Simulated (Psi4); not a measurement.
**B3LYP/def2-SVP (core potential) run of InCl2F (SMILES [F][In]([Cl])[Cl])**

What is the vertical ionisation energy of InCl2F at B3LYP/def2-SVP (core potential)? 

Program for the calculation: Psi4 1.11.

22 further runs of the same task are left out: 19 that didn't finish, 3 set aside as unsound or not needed.

### 1 The system as given

InCl2F has 4 atoms, charge 0, and is taken as a singlet. As SMILES, `[F][In]([Cl])[Cl]`. Geometry: relaxed at PBE0-D4/def2-TZVP.

Bond lengths: F1–In2 1.926 Å, In2–Cl3 2.285 Å, In2–Cl4 2.285 Å. Angles: F1–In2–Cl3 117.6°, F1–In2–Cl4 117.6°, Cl3–In2–Cl4 124.8°.

### 2 Energy and gradient at B3LYP/def2-SVP (core potential)

calc.py

```python
import psi4

psi4.set_memory(2200000000)
psi4.set_num_threads(1)
psi4.set_output_file('cl2fin.out', False)

m = psi4.geometry("""
F      0.43633776     1.87479729     3.17266119
In     0.03609377     0.01738548     0.06727425
Cl     2.26804929    -3.65340752    -0.37000838
Cl    -2.63560103     1.64727426    -2.90828851
units au
symmetry c1
""")

options = {'basis': 'def2-SVP', 'puream': True, 'e_convergence': 1e-09, 'd_convergence': 1e-08, 'scf_type': 'pk', 'dft_radial_points': 99, 'dft_spherical_points': 590}
psi4.set_options(options)

e, wfn = psi4.gradient('b3lyp', return_wfn=True)
print('gradient / Eh bohr^-1')
print(e.np.round(6))
print(f'energy = {wfn.energy():.10f} Eh')
```

The run is started by

```console
$ python calc.py
```

cl2fin.out:

```text
[...]
    !!!  WARNING: ECP capability is in beta. Please check occupations closely.  !!!
[...]
  Running in c1 symmetry.
[...]
  Nuclear repulsion =  299.904224818262151
[...]
  Multiplicity = 1
[...]
  Nalpha       = 32
  Nbeta        = 32
[...]
    Number of basis functions: 76
[...]
   @RKS iter   1: -1210.08281016811679   -1.02452e+00   7.59141e-03 DIIS/ADIIS
[...]
   @RKS iter  12: -1210.21245440493840   -6.82121e-13   3.63666e-09 DIIS
[...]
    Orbital Energies [Eh]
    ---------------------
    Doubly Occupied:
       1A   -101.516864     2A   -101.516854     3A    -24.648340
       4A     -9.470862     5A     -9.470853     6A     -7.237850
       7A     -7.237839     8A     -7.231179     9A     -7.231169
      10A     -7.230519    11A     -7.230507    12A     -4.741566
      13A     -3.150297    14A     -3.143733    15A     -3.141078
      16A     -1.105927    17A     -0.868913    18A     -0.863809
      19A     -0.836091    20A     -0.833666    21A     -0.826647
      22A     -0.794898    23A     -0.788877    24A     -0.472564
      25A     -0.398979    26A     -0.398949    27A     -0.386113
      28A     -0.365099    29A     -0.348586    30A     -0.339056
      31A     -0.337737    32A     -0.334465
[...]
  @RKS Final Energy: -1210.21245440493840
   => Energetics <=
    Nuclear Repulsion Energy =            299.9042248182621506
    One-Electron Energy =               -2343.1637322075112024
    Two-Electron Energy =                 900.7457430098540954
    DFT Exchange-Correlation Energy =     -67.6986900255434563
    Empirical Dispersion Energy =           0.0000000000000000
    VV10 Nonlocal Energy =                  0.0000000000000000
    Total Energy =                      -1210.2124544049383985
[...]
 Multipole Moments:
 ------------------------------------------------------------------------------------
     Multipole            Electronic (a.u.)      Nuclear  (a.u.)        Total (a.u.)
 ------------------------------------------------------------------------------------
 L = 1.  Multiply by 2.5417464519 to convert [e a0] to [Debye]
 Dipole X            :          1.3893114           -1.4328124           -0.0435010
 Dipole Y            :          6.4484421           -6.6504950           -0.2020529
 Dipole Z            :         10.7854637          -11.1229823           -0.3375186
 Magnitude           :                                                    0.3957733
[...]
  -Total Gradient:
     Atom            X                  Y                   Z
    ------   -----------------  -----------------  -----------------
       1       -0.001389920225    -0.006451176513    -0.010787388681
       2       -0.000142996439    -0.000718181071    -0.001175272242
       3       -0.007584542021     0.012603149180     0.001647620306
       4        0.009113530295    -0.005451980290     0.010284634798
[...]
```

The script printed:

```text
gradient / Eh bohr^-1
[[-0.00139  -0.006451 -0.010787]
 [-0.000143 -0.000718 -0.001175]
 [-0.007585  0.012603  0.001648]
 [ 0.009114 -0.005452  0.010285]]
energy = -1210.2124544049 Eh
```

Run time: 7.8 s. Hardware: 1 thread of Intel Xeon 6975P-C (Granite Rapids), shared host; peak memory 0.61 GiB.

### 3 The doublet cation: a single-point energy at UB3LYP/def2-SVP (core potential)

cl2fin.in

```
memory 2.2 GB

molecule geom {
  1 2
  F
  In 1 r2
  Cl 2 r3 1 a3
  Cl 2 r4 1 a4 3 d4

  r2 = 1.926496
  r3 = 2.285137
  a3 = 117.59728
  r4 = 2.285192
  a4 = 117.59429
  d4 = -179.99539
  units angstrom
  symmetry c1
  no_reorient
  no_com
}

set {
  basis def2-SVP
  reference uks
  puream true
  e_convergence 1e-09
  d_convergence 1e-08
  scf_type pk
  dft_radial_points 99
  dft_spherical_points 590
  maxiter 100
}

e, wfn = energy('b3lyp', return_wfn=True)
oeprop(wfn, 'MAYER_INDICES', 'DIPOLE', 'MULLIKEN_CHARGES', title='B3LYP')
print_variables()
```

The run is started by

```console
$ psi4 -i cl2fin.in -o cl2fin.out -n 1
```

cl2fin.out, cut to the lines that bear on the results:

```text
[...]
    !!!  WARNING: ECP capability is in beta. Please check occupations closely.  !!!
[...]
  Running in c1 symmetry.
[...]
  Nuclear repulsion =  299.904196486732303
[...]
  Multiplicity = 2
[...]
  Nalpha       = 32
  Nbeta        = 31
[...]
    Number of basis functions: 76
[...]
   @UKS iter   1: -1209.68977353394189   -6.08731e-01   6.38485e-03 DIIS/ADIIS
[...]
   @UKS iter  23: -1209.78591235381850   -3.41061e-12   4.36615e-09 DIIS
[...]
   @S^2 Observed:                7.554938009E-01
[...]
  @UKS Final Energy: -1209.78591235381850
   => Energetics <=
    Nuclear Repulsion Energy =            299.9041964867323031
    One-Electron Energy =               -2327.5971587842323061
    Two-Electron Energy =                 885.3014982588415478
    DFT Exchange-Correlation Energy =     -67.3944483151601190
    Empirical Dispersion Energy =           0.0000000000000000
    VV10 Nonlocal Energy =                  0.0000000000000000
    Total Energy =                      -1209.7859123538185031
[...]
 Multipole Moments:
 ------------------------------------------------------------------------------------
     Multipole            Electronic (a.u.)      Nuclear  (a.u.)        Total (a.u.)
 ------------------------------------------------------------------------------------
 L = 1.  Multiply by 2.5417464519 to convert [e a0] to [Debye]
 Dipole X            :          0.0018842           -0.0018540            0.0000302
 Dipole Y            :         -0.0010268            0.0011830            0.0001562
 Dipole Z            :        -11.6741137           13.0385119            1.3643982
 Magnitude           :                                                    1.3643982
[...]
  Mulliken Charges: (a.u.)
   Center  Symbol    Alpha    Beta     Spin     Total
       1     F     4.67133  4.65837  0.01296 -0.32971
       2    IN     9.98101 10.03787 -0.05687  0.98112
       3    CL     8.67381  8.15191  0.52190  0.17428
       4    CL     8.67385  8.15184  0.52201  0.17431
   Total alpha = 32.00000, Total beta = 31.00000, Total charge =  1.00000
  Mayer Bond Indices:
  Total Bond Index:
  Irrep: 1 Size: 4 x 4
[...]
```

It took 12 s on 1 thread of Intel Xeon 6975P-C (Granite Rapids), shared host; peak memory 0.62 GiB.

### 4 What came out

Level: B3LYP/def2-SVP (core potential).

| quantity | value |
| --- | --- |
| singlet InCl2F: total energy | -1210.21245 Eh |
| singlet InCl2F: dipole moment | 1.01 D |
| singlet InCl2F: HOMO energy | -9.10 eV |
| singlet InCl2F: LUMO energy | -3.12 eV |
| singlet InCl2F: HOMO–LUMO gap | 5.98 eV |
| singlet InCl2F: largest force on an atom | 0.761 eV/Å |
| doublet cation: total energy | -1209.78591 Eh |
| doublet cation: HOMO energy (highest over α and β) | -15.01 eV |
| doublet cation: LUMO energy (lowest over α and β) | -14.10 eV |
| doublet cation: ⟨S²⟩ | 0.755 |
| vertical ionisation energy (to the doublet cation) | 11.607 eV |

Removing an electron at fixed nuclei costs 11.61 eV (1120 kJ/mol). The largest force (singlet InCl2F) is 0.76 eV/Å: the shape isn't a stationary point for this species at this level. −ε(HOMO) before ionisation, 9.10 eV, is 2.51 eV below this ionisation energy. Mulliken charges (doublet cation) run from -0.33 on F1 to +0.98 on In2.
